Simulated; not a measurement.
**Ga: a trial structure relaxed**

Where does Ga go from the start given, Sb type (R-3m, No. 166)?

Computed with an electronic-structure code (DFT PBE, scalar-relativistic, plane waves, PAW, unless a step's input says otherwise).

**1. Starting point**

It takes space group R-3m (No. 166, trigonal). The conventional cell has a = 3.774 Å, b = 3.774 Å, c = 9.854 Å, α = 90.00°, β = 90.00°, γ = 120.00°. Ga (site symmetry 3m) is surrounded by 3 Ga at 2.55 Å.

Structure file:

```xyz
2
Lattice="1.8868 1.0893 3.2847 -1.8868 1.0893 3.2847 0.0000 -2.1786 3.2847" Properties=species:S:1:pos:R:3 pbc="T T T"
Ga    0.0000    0.0000    2.3023
Ga    0.0000    0.0000    7.5517
```

This is candidate A: Sb type (R-3m, No. 166).

**2. Quick check of gap, pressure and forces (candidate A)**

input.yaml reads:

```yaml
crystal:
  lattice:
    - [1.8867588914, 1.0893207539, 3.2846759969]
    - [-1.8867588914, 1.0893207539, 3.2846759969]
    - [0.0, -2.1786415076, 3.2846759969]
  atoms:
    - { symbol: Ga, position: [0.23364, 0.23364, 0.23364] }
    - { symbol: Ga, position: [0.76636, 0.76636, 0.76636] }
basis:
  ecutwfc: 420
kpoints:
  mp_grid: { grid: [6, 6, 6] }
hamiltonian:
  xc: pbe
scf:
  occupations: { method: gaussian, width: 0.1 }
  lower_state_search: "off"
output:
  forces: true
  stress: true
  eigenvalues: true
```

Standard output:

```text
[... 28 lines left out ...]
SCF 1 converged in 6 iterations: F = -7565.677122 eV  dr2 = 4.75e-8
SCF converged after 6 iterations
Free energy (F): -7565.677122 eV
Harris-Foulkes:  -7565.677122 eV  (|F-HF|=5.61e-8)
Internal energy: -7565.671423 eV  (E = F + TS)
E sigma→0 (E₀):  -7565.674272 eV
Entropy (-TS):   -0.005700 eV (-2.850 meV/atom)
Fermi energy:    8.540796 eV
--- Per-component energies (eV) ---
  E_band       = -99.194330
  E_kinetic    = 229.524710
  E_local      = -3775.635275  (includes V_loc(G=0)·N_el)
  E_nonlocal   = 843.733694
  E_hartree    = 1764.733746
  E_xc         = -138.729152
  E_vxc        = -116.246184  (∫ρ·V_xc dr)
  E_paw        = -3970.356334  (= ΣΔE_a)
  E_vpaw       = -810.022390  (= ΣTr[D̂ρ^β])
  E_aug_tail   = -0.000225  (compensation charges beyond the density's cutoff)
  E_ewald      = -2518.942585
  E_smearing   = -0.005700  (= −TS)
  E_closure    = 0.000000  (closes the sum)
  Σ components = -7565.677122   (vs F -7565.677122, Δ=0.00e0)
--- Forces (eV/Å), atoms counted from 1 ---
  atom   1  Ga     0.00000000     0.00000000     1.02659968
  atom   2  Ga     0.00000000    -0.00000000    -1.02659968
  max |Σ_I F_I| component: 3.47e-18 eV/Å
--- Stress (GPa, compression-positive) ---
        2.281389       0.000000       0.000000
        0.000000       2.281389      -0.000000
        0.000000      -0.000000       0.609063
  P = ⅓ Tr σ = 1.7239 GPa (17.239 kbar)
--- Band table (eV; the first three rows and the last of 32) ---
  k-point 0: bands = ["-6.5901", "-6.5901", "-6.4105", "-6.4105", "-6.3921", "-6.0711", "-6.0475", "-6.0475", "-5.9089", "-5.9089", "-2.0037", "10.6737", "11.4346", "11.4346", "11.9107", "15.5748", "16.5654"]
  k-point 1: bands = ["-6.5585", "-6.5573", "-6.3954", "-6.3794", "-6.3634", "-6.0965", "-6.0701", "-6.0641", "-5.9475", "-5.9434", "-1.5722", "8.2959", "10.6573", "11.2281", "13.0520", "15.5956", "15.7249"]
  k-point 2: bands = ["-6.4769", "-6.4639", "-6.3569", "-6.3020", "-6.2901", "-6.1818", "-6.1355", "-6.1047", "-6.0374", "-6.0254", "-0.2783", "4.8214", "10.6781", "11.0161", "13.0260", "13.7697", "13.9449"]
  k-point 31: bands = ["-6.4355", "-6.4355", "-6.3182", "-6.3182", "-6.2936", "-6.1727", "-6.1071", "-6.1071", "-6.0967", "-6.0967", "0.7480", "2.3586", "11.8469", "11.8469", "12.9762", "12.9762", "13.9973"]
```

Wall time 1 s (1 thread of an x86-64 CPU, shared host); peak memory 0.36 GiB.

The probe gives pressure 1.7 GPa, largest force 1.03 eV/Å, gap on this mesh none (metal). Stress or forces are large, so a loose relaxation on a coarse mesh comes first.

**3. Coarse relaxation (candidate A)**

input.yaml: that of step 2 with these lines changed.

```diff
@@ -21 +21,6 @@
   eigenvalues: true
+relax:
+  adjacent_minimum: "off"
+  f_tol: 0.04
+  max_steps: 70
+  cell: { stress_tol: 0.4 }
```

Standard output:

```text
Warning: RAYON_NUM_THREADS=1 ignored (pool sized by the plan → 1); use --threads N
Engine: dft, x86_64-unknown-linux-gnu
Pseudopotentials: kind: paw
Pseudopotential: Ga, paw, valence charge 13, recommended cutoff 420 eV (normal), Ga.paw
Functional definition: PBE
  parameter kappa = 0.804
  parameter beta = 0.06672455060314922
  exchange = pbe_x(kappa = kappa, mu = beta*pi^2/3)
  correlation = pbe_c(beta = beta)
Crystal: 2 atoms, lattice volume = 40.506 Å³
Basis set: ecut = 420 eV, 785 PW (Γ), exchange–correlation on 54×54×54 points (8 copies of the dense FFT grid, shifted against one another)
Bands: 17, of which v1, the nominal top of the filled ones, is band 13 counted from 1 (12 counted from 0)
Symmetry: 12 space group operations
Space group: R-3m (ITA 166), of the structure as read, at distance tolerance 3.4e-5 Å
k-points: 32 of 216
Non-local potential: Ga, projectors of the file, l = 0: 2, l = 1: 2, l = 2: 3, l = 3: 1
PAW form: soft (Blöchl's): semilocal exchange-correlation on the pseudo side does not see the compensation charge
PAW one-centre angular grid: Ga, 590 points (default); XC on 64 Gauss nodes
Initial density: superposition of atomic densities (neutral atoms: chi_scale 0, normalization atom), corrected by the library's trained network
Initial wavefunctions: pseudopotential atomic-orbital guess
Functional: x = pbe(κ = 0.804, μ = 0.2195149727645171), c = pbe(β = 0.06672455060314922)
SCF iter   1: F=—  HF=-7565.677682 eV  |F-HF|=—  |Δ(HF+E_count)|=         —  Δρ=1.36e-3  dr2=5.89e-4  ethr=1.77e-3  ⟨swp⟩=5.2  Hψ=2571  notcnv=0
preconditioner: auto → none  [insulator: Δε(μ)=0.100 eV  Ē_g=16.978 eV  σ=0.100 eV  W_gap=0.51  n_scr=14 (ndim 8)  ℏωp=29.7 eV  f_vac=0.000  D(μ)=1.15/eV (n_scr^D=8)  ε∞_Penn≈4.1]
SCF iter   2: F=—  HF=-7565.677095 eV  |F-HF|=—  |Δ(HF+E_count)|=   5.87e-4  Δρ=6.80e-4  dr2=1.14e-4  ethr=2.26e-6  ⟨swp⟩=2.0  Hψ=1125  notcnv=0
SCF iter   3: F=—  HF=-7565.677098 eV  |F-HF|=—  |Δ(HF+E_count)|=   2.37e-6  Δρ=3.00e-4  dr2=2.41e-5  ethr=4.38e-7  ⟨swp⟩=2.0  Hψ=937  notcnv=0
SCF iter   4: F=—  HF=-7565.677119 eV  |F-HF|=—  |Δ(HF+E_count)|=   2.09e-5  Δρ=1.41e-4  dr2=6.71e-6  ethr=9.26e-8  ⟨swp⟩=2.5  Hψ=837  notcnv=0
SCF iter   5: F=—  HF=-7565.677122 eV  |F-HF|=—  |Δ(HF+E_count)|=   3.57e-6  Δρ=4.66e-5  dr2=6.08e-7  ethr=2.58e-8  ⟨swp⟩=2.0  Hψ=617  notcnv=0
SCF iter   6: F=-7565.677122 eV  HF=-7565.677122 eV  |F-HF|=5.61e-8  |Δ(HF+E_count)|=   9.19e-9  Δρ=1.38e-5  dr2=4.75e-8  ethr=3.85e-10  ⟨swp⟩=3.5  Hψ=2373  notcnv=0
SCF 1 converged in 6 iterations: F = -7565.677122 eV  dr2 = 4.75e-8
relax step   1: F+E_penalty+E_count = -7565.67712206 eV  Δ(F+E_penalty+E_count) = +0.000e0 eV  max|allowed force component| = 1.027e0 eV/Å  Δτ_max = 0.0000 Å  P = +1.724 GPa  Ω = 40.506 Å³  (6 SCF iters, dr2 threshold 1.00e-7 eV, accepted)
Crystal: 2 atoms, lattice volume = 38.733 Å³
Basis set: ecut = 420 eV, 749 PW (Γ), exchange–correlation on 54×54×54 points (8 copies of the dense FFT grid, shifted against one another)
Initial density: handed on by an earlier stage of this run
Initial wavefunctions: those handed on with the density
iter 1 solved again at ethr=3.11e-5 eV; its pass at ethr=3.10e-3 eV (dr2=8.08e-3 eV) is discarded
SCF iter   1: F=—  HF=-7565.831071 eV  |F-HF|=—  |Δ(HF+E_count)|=         —  Δρ=6.35e-3  dr2=8.26e-3  ethr=3.11e-5  ⟨swp⟩=1.8  Hψ=3391  notcnv=0
preconditioner: auto → Kerker (q_TF=auto, 2.553 Å⁻¹)  [metal: Δε(μ)=0.025 eV  Ē_g=17.118 eV  σ=0.100 eV  W_gap=0.14  n_scr=14 (ndim 8)  ℏωp=30.4 eV  f_vac=0.000  D(μ)=1.23/eV (n_scr^D=14)]
SCF iter   2: F=—  HF=-7565.830456 eV  |F-HF|=—  |Δ(HF+E_count)|=   6.16e-4  Δρ=3.57e-3  dr2=3.30e-3  ethr=3.11e-5  ⟨swp⟩=1.0  Hψ=544  notcnv=0
SCF iter   3: F=—  HF=-7565.830405 eV  |F-HF|=—  |Δ(HF+E_count)|=   5.09e-5  Δρ=7.57e-4  dr2=1.53e-4  ethr=1.27e-5  ⟨swp⟩=2.4  Hψ=951  notcnv=0
SCF iter   4: F=—  HF=-7565.830347 eV  |F-HF|=—  |Δ(HF+E_count)|=   5.81e-5  Δρ=3.76e-4  dr2=3.56e-5  ethr=5.88e-7  ⟨swp⟩=2.0  Hψ=946  notcnv=0
SCF iter   5: F=—  HF=-7565.830331 eV  |F-HF|=—  |Δ(HF+E_count)|=   1.54e-5  Δρ=1.47e-4  dr2=7.69e-6  ethr=1.37e-7  ⟨swp⟩=2.0  Hψ=864  notcnv=0
SCF iter   6: F=—  HF=-7565.830328 eV  |F-HF|=—  |Δ(HF+E_count)|=   2.76e-6  Δρ=3.31e-5  dr2=5.73e-7  ethr=2.96e-8  ⟨swp⟩=2.0  Hψ=939  notcnv=0
SCF iter   7: F=-7565.830328 eV  HF=-7565.830328 eV  |F-HF|=5.99e-9  |Δ(HF+E_count)|=   1.54e-7  Δρ=6.61e-6  dr2=2.47e-8  ethr=7.69e-10  ⟨swp⟩=5.9  Hψ=2808  notcnv=0
SCF 2 converged in 7 iterations: F = -7565.830328 eV  dr2 = 2.47e-8
relax step   2: F+E_penalty+E_count = -7565.83032819 eV  Δ(F+E_penalty+E_count) = -1.532e-1 eV  max|allowed force component| = 4.644e-1 eV/Å  Δτ_max = 0.1082 Å  P = +2.316 GPa  Ω = 38.733 Å³  energy of the carried Pulay correction = +4.494e-4 eV  (7 SCF iters, dr2 threshold 2.00e-7 eV, accepted)
Crystal: 2 atoms, lattice volume = 40.235 Å³
Basis set: ecut = 420 eV, 773 PW (Γ), exchange–correlation on 54×54×54 points (8 copies of the dense FFT grid, shifted against one another)
iter 1 solved again at ethr=1.20e-5 eV; its pass at ethr=3.10e-3 eV (dr2=3.11e-3 eV) is discarded
SCF iter   1: F=—  HF=-7565.865888 eV  |F-HF|=—  |Δ(HF+E_count)|=         —  Δρ=4.69e-3  dr2=3.10e-3  ethr=1.20e-5  ⟨swp⟩=1.1  Hψ=3122  notcnv=0
preconditioner: auto → none  [insulator: Δε(μ)=0.252 eV  Ē_g=16.975 eV  σ=0.100 eV  W_gap=0.72  n_scr=14 (ndim 8)  ℏωp=29.8 eV  f_vac=0.000  D(μ)=0.75/eV (n_scr^D=0)  ε∞_Penn≈4.1]
SCF iter   2: F=—  HF=-7565.865942 eV  |F-HF|=—  |Δ(HF+E_count)|=   5.39e-5  Δρ=2.13e-3  dr2=4.83e-4  ethr=1.19e-5  ⟨swp⟩=2.9  Hψ=1004  notcnv=0
SCF iter   3: F=—  HF=-7565.866177 eV  |F-HF|=—  |Δ(HF+E_count)|=   2.35e-4  Δρ=6.72e-4  dr2=7.02e-5  ethr=1.86e-6  ⟨swp⟩=2.0  Hψ=864  notcnv=0
SCF iter   4: F=—  HF=-7565.866189 eV  |F-HF|=—  |Δ(HF+E_count)|=   1.16e-5  Δρ=1.40e-4  dr2=4.21e-6  ethr=2.70e-7  ⟨swp⟩=2.0  Hψ=953  notcnv=0
SCF iter   5: F=-7565.866189 eV  HF=-7565.866189 eV  |F-HF|=6.58e-9  |Δ(HF+E_count)|=   3.97e-7  Δρ=3.17e-5  dr2=1.86e-7  ethr=7.69e-10  ⟨swp⟩=3.6  Hψ=2559  notcnv=0
SCF 3 converged in 5 iterations: F = -7565.866189 eV  dr2 = 1.86e-7
relax step   3: F+E_penalty+E_count = -7565.86618913 eV  Δ(F+E_penalty+E_count) = -3.586e-2 eV  max|allowed force component| = 1.807e-1 eV/Å  Δτ_max = 0.0745 Å  P = +0.226 GPa  Ω = 40.235 Å³  energy of the carried Pulay correction = +6.729e-5 eV  (5 SCF iters, dr2 threshold 2.00e-7 eV, accepted)
[... from here on, the SCF cycles and remarks between the steps are left out ...]
relax step   4: F+E_penalty+E_count = -7565.87600940 eV  Δ(F+E_penalty+E_count) = -9.820e-3 eV  max|allowed force component| = 1.196e-1 eV/Å  Δτ_max = 0.0083 Å  P = +0.601 GPa  Ω = 40.228 Å³  energy of the carried Pulay correction = +6.904e-5 eV  (5 SCF iters, dr2 threshold 2.00e-7 eV, accepted)
relax step   5: F+E_penalty+E_count = -7565.88199372 eV  Δ(F+E_penalty+E_count) = -5.984e-3 eV  max|allowed force component| = 1.561e-2 eV/Å  Δτ_max = 0.0149 Å  P = -0.750 GPa  Ω = 41.253 Å³  energy of the carried Pulay correction = -1.837e-4 eV  (5 SCF iters, dr2 threshold 2.00e-7 eV, accepted)
relax step   6: F+E_penalty+E_count = -7565.92404762 eV  Δ(F+E_penalty+E_count) = -4.205e-2 eV  max|allowed force component| = 9.728e-2 eV/Å  Δτ_max = 0.0086 Å  P = -2.076 GPa  Ω = 41.680 Å³  energy of the carried Pulay correction = -2.869e-4 eV  (5 SCF iters, dr2 threshold 2.00e-7 eV, accepted)
relax step   7: F+E_penalty+E_count = -7565.94956468 eV  Δ(F+E_penalty+E_count) = -2.552e-2 eV  max|allowed force component| = 1.172e-1 eV/Å  Δτ_max = 0.0008 Å  P = -2.388 GPa  Ω = 41.217 Å³  energy of the carried Pulay correction = -1.747e-4 eV  (5 SCF iters, dr2 threshold 2.00e-7 eV, accepted)
relax step   8: F+E_penalty+E_count = -7565.94751066 eV  Δ(F+E_penalty+E_count) = +2.054e-3 eV  max|allowed force component| = 1.884e-1 eV/Å  Δτ_max = 0.0252 Å  P = +1.876 GPa  Ω = 37.648 Å³  energy of the carried Pulay correction = +7.343e-4 eV  (6 SCF iters, dr2 threshold 2.00e-7 eV, rejected (line search))
relax step   9: F+E_penalty+E_count = -7565.96863128 eV  Δ(F+E_penalty+E_count) = -1.907e-2 eV  max|allowed force component| = 2.086e-3 eV/Å  Δτ_max = 0.0110 Å  P = -0.472 GPa  Ω = 39.404 Å³  energy of the carried Pulay correction = +2.768e-4 eV  (7 SCF iters, accepted)
relax step  10: F+E_penalty+E_count = -7565.96924654 eV  Δ(F+E_penalty+E_count) = -6.153e-4 eV  max|allowed force component| = 3.090e-4 eV/Å  Δτ_max = 0.0001 Å  P = -0.020 GPa  Ω = 39.073 Å³  energy of the carried Pulay correction = +3.616e-4 eV  (4 SCF iters, dr2 threshold 2.00e-7 eV, accepted)
relax step  11: F+E_penalty+E_count = -7565.97076042 eV  Δ(F+E_penalty+E_count) = -1.514e-3 eV  max|allowed force component| = 3.094e-4 eV/Å  Δτ_max = 0.0000 Å  P = +0.108 GPa  Ω = 39.073 Å³  stress off target by 4.18e-1 GPa  SCF on the basis re-selected at this cell (its energy is not comparable with the rows above)  (5 SCF iters)
relax step  12: F+E_penalty+E_count = -7565.97090248 eV  Δ(F+E_penalty+E_count) = -1.421e-4 eV  max|allowed force component| = 4.898e-5 eV/Å  Δτ_max = 0.0000 Å  P = +0.024 GPa  Ω = 39.122 Å³  energy of the carried Pulay correction = -1.447e-5 eV  (3 SCF iters, dr2 threshold 2.00e-7 eV, accepted)
iter 1 solved again at ethr=4.39e-8 eV; its pass at ethr=3.10e-3 eV (dr2=1.14e-5 eV) is discarded
SCF iter   1: F=—  HF=-7565.970914 eV  |F-HF|=—  |Δ(HF+E_count)|=         —  Δρ=1.86e-5  dr2=8.22e-8  ethr=4.39e-8  ⟨swp⟩=2.8  Hψ=3706  notcnv=0
preconditioner: auto → none  [insulator: Δε(μ)=0.270 eV  Ē_g=16.957 eV  σ=0.100 eV  W_gap=0.94  n_scr=14 (ndim 8)  ℏωp=30.3 eV  f_vac=0.000  D(μ)=0.21/eV (n_scr^D=0)  ε∞_Penn≈4.2]
SCF iter   2: F=—  HF=-7565.970915 eV  |F-HF|=—  |Δ(HF+E_count)|=   2.91e-7  Δρ=9.11e-6  dr2=1.52e-8  ethr=3.16e-10  ⟨swp⟩=2.0  Hψ=915  notcnv=0
SCF iter   3: F=—  HF=-7565.970915 eV  |F-HF|=—  |Δ(HF+E_count)|=   7.26e-9  Δρ=3.53e-6  dr2=3.01e-9  ethr=5.85e-11  ⟨swp⟩=2.0  Hψ=914  notcnv=0
SCF iter   4: F=-7565.970915 eV  HF=-7565.970915 eV  |F-HF|=9.09e-13  |Δ(HF+E_count)|=  1.40e-10  Δρ=3.07e-7  dr2=3.02e-11  ethr=4.92e-12  ⟨swp⟩=4.1  Hψ=1909  notcnv=0
SCF 13 converged in 4 iterations: F = -7565.970915 eV  dr2 = 3.02e-11
relax step  13: F+E_penalty+E_count = -7565.97091476 eV  Δ(F+E_penalty+E_count) = -1.228e-5 eV  max|allowed force component| = 4.969e-5 eV/Å  Δτ_max = 0.0000 Å  P = +0.024 GPa  Ω = 39.122 Å³  stress off target by 3.13e-2 GPa  SCF on the basis re-selected at this cell (its energy is not comparable with the rows above)  (4 SCF iters)
basis re-selected at this cell: Δ(F+E_penalty+E_count) = -1.228e-5 eV, ΔP = -0.001 GPa vs the last step (what re-selecting the basis moved, of the pressure what is left beyond the Pulay correction that the steps carried, after the strain that the cell walked since its last selection, with what the two solves' SCF thresholds leave and, on support functions, any second-order correction that the steps lacked; it is no measure of the basis error at this ecutwfc). This SCF's stress stands 3.13e-2 GPa from its target on what of the cell is left free (relax.cell.stress_tol is 4.00e-1 GPa) and its largest allowed force component is 4.97e-5 eV/Å (relax.f_tol is 4.00e-2 eV/Å): within both
SCF converged after 4 iterations
Free energy (F): -7565.970915 eV
Harris-Foulkes:  -7565.970915 eV  (|F-HF|=9.09e-13)
Internal energy: -7565.969875 eV  (E = F + TS)
E sigma→0 (E₀):  -7565.970395 eV
Entropy (-TS):   -0.001040 eV (-0.520 meV/atom)
Fermi energy:    8.929857 eV
--- Per-component energies (eV) ---
  E_band       = -85.547543
  E_kinetic    = 229.347514
  E_local      = -3676.728572  (includes V_loc(G=0)·N_el)
  E_nonlocal   = 844.265579
  E_hartree    = 1722.579304
  E_xc         = -138.616733
  E_vxc        = -116.132864  (∫ρ·V_xc dr)
  E_paw        = -3971.165645  (= ΣΔE_a)
  E_vpaw       = -811.457925  (= ΣTr[D̂ρ^β])
  E_aug_tail   = -0.000212  (compensation charges beyond the density's cutoff)
  E_ewald      = -2575.651110
  E_smearing   = -0.001040  (= −TS)
  E_closure    = -0.000000  (closes the sum)
  Σ components = -7565.970915   (vs F -7565.970915, Δ=0.00e0)
--- Forces (eV/Å), atoms counted from 1 ---
  atom   1  Ga     0.00000000     0.00000000     0.00004969
  atom   2  Ga    -0.00000000    -0.00000000    -0.00004969
  max |Σ_I F_I| component: 0.00e0 eV/Å
--- Stress (GPa, compression-positive) ---
        0.019644       0.000000       0.000000
        0.000000       0.019644       0.000000
        0.000000       0.000000       0.031336
  P = ⅓ Tr σ = 0.0235 GPa (0.235 kbar)
--- Band table (eV; the first three rows and the last of 32) ---
  k-point 0: bands = ["-5.9830", "-5.9830", "-5.8700", "-5.8292", "-5.8292", "-5.5603", "-5.5603", "-5.5308", "-5.4020", "-5.4020", "-1.6676", "8.4849", "10.2058", "13.7270", "13.7270", "17.9054", "18.3477"]
  k-point 1: bands = ["-5.9557", "-5.9449", "-5.8374", "-5.8196", "-5.7998", "-5.5800", "-5.5676", "-5.5433", "-5.4536", "-5.4411", "-1.1748", "8.2010", "10.3950", "11.7019", "13.2896", "15.9609", "16.4742"]
  k-point 2: bands = ["-5.8746", "-5.8403", "-5.7883", "-5.7538", "-5.7288", "-5.6395", "-5.5946", "-5.5836", "-5.5822", "-5.5478", "0.3059", "5.9499", "9.4487", "12.8640", "12.8840", "13.0979", "14.4071"]
  k-point 31: bands = ["-5.7251", "-5.7251", "-5.7251", "-5.7251", "-5.6890", "-5.6890", "-5.6675", "-5.6675", "-5.6675", "-5.6675", "1.0822", "1.0823", "14.7134", "14.7134", "14.7135", "14.7135", "17.3155"]
--- Relaxed structure (11 steps of the walk, 10 accepted, 2 SCFs on fresh bases) ---
  F+E_penalty+E_count = -7565.97091476 eV   max|allowed force component| = 4.969e-5 eV/Å   (the final SCF, on the basis selected at the relaxed cell)
  cell:  # Å, volume = 39.1222 Å³
    - [1.7424564867368877, 1.0060077217064998, 3.719708507908207]
    - [-1.7424564867368877, 1.0060077217064998, 3.719708507908207]
    - [-2.7693378761180416e-33, -2.012015443299755, 3.719708507938834]
  atoms:
    - { symbol: Ga, position: [0.24999959238174171, 0.24999959238174171, 0.24999959238174174] }
    - { symbol: Ga, position: [0.7500004076182583, 0.7500004076182583, 0.7500004076182583] }
```

Run time: 15 s. Hardware: 1 thread of an x86-64 CPU, shared host; peak memory 0.37 GiB.

Step by step:

```
step  E - E(step 1) (eV/cell)  largest force component (eV/Å)  pressure (GPa)  volume (Å³)
   1                   0.0000                          1.0266            1.72        40.51
   2                  -0.1532                          0.4644            2.32        38.73
   3                  -0.1891                          0.1807            0.23        40.24
   4                  -0.1989                          0.1196            0.60        40.23
   5                  -0.2049                          0.0156           -0.75        41.25
   6                  -0.2469                          0.0973           -2.08        41.68
   7                  -0.2724                          0.1172           -2.39        41.22
   8                  -0.2704                          0.1884            1.88        37.65
   9                  -0.2915                          0.0021           -0.47        39.40
  10                  -0.2921                          0.0003           -0.02        39.07
  11                  -0.2936                          0.0003            0.11        39.07
  12                  -0.2938                          0.0000            0.02        39.12
  13                  -0.2938                          0.0000            0.02        39.12
```

Step 1 is the start. Steps 11, 13 each repeat the geometry before them on a plane-wave basis chosen anew, so the energy can jump there without any move. The walk judges its steps with a correction for the finite basis (Pulay term) that this column leaves out, so accepted steps can climb here and lower ones be refused.

Lengths and angles in the start's conventional setting:

|  | before | after | change |
| --- | --- | --- | --- |
| a (Å) | 3.774 | 3.485 | -7.6 % |
| b (Å) | 3.774 | 3.485 | -7.6 % |
| c (Å) | 9.854 | 11.159 | +13.2 % |
| volume (Å³/atom) | 20.25 | 19.56 | -3.4 % |
| shortest distance (Å) | 2.547 | 2.740 | +7.6 % |
| space group (0.01 Å) | R-3m | R-3m | same |

Forces and stress were held to the start's 12 operations: a distortion of lower symmetry was not tested.

(Continued in part 2 of 2.)
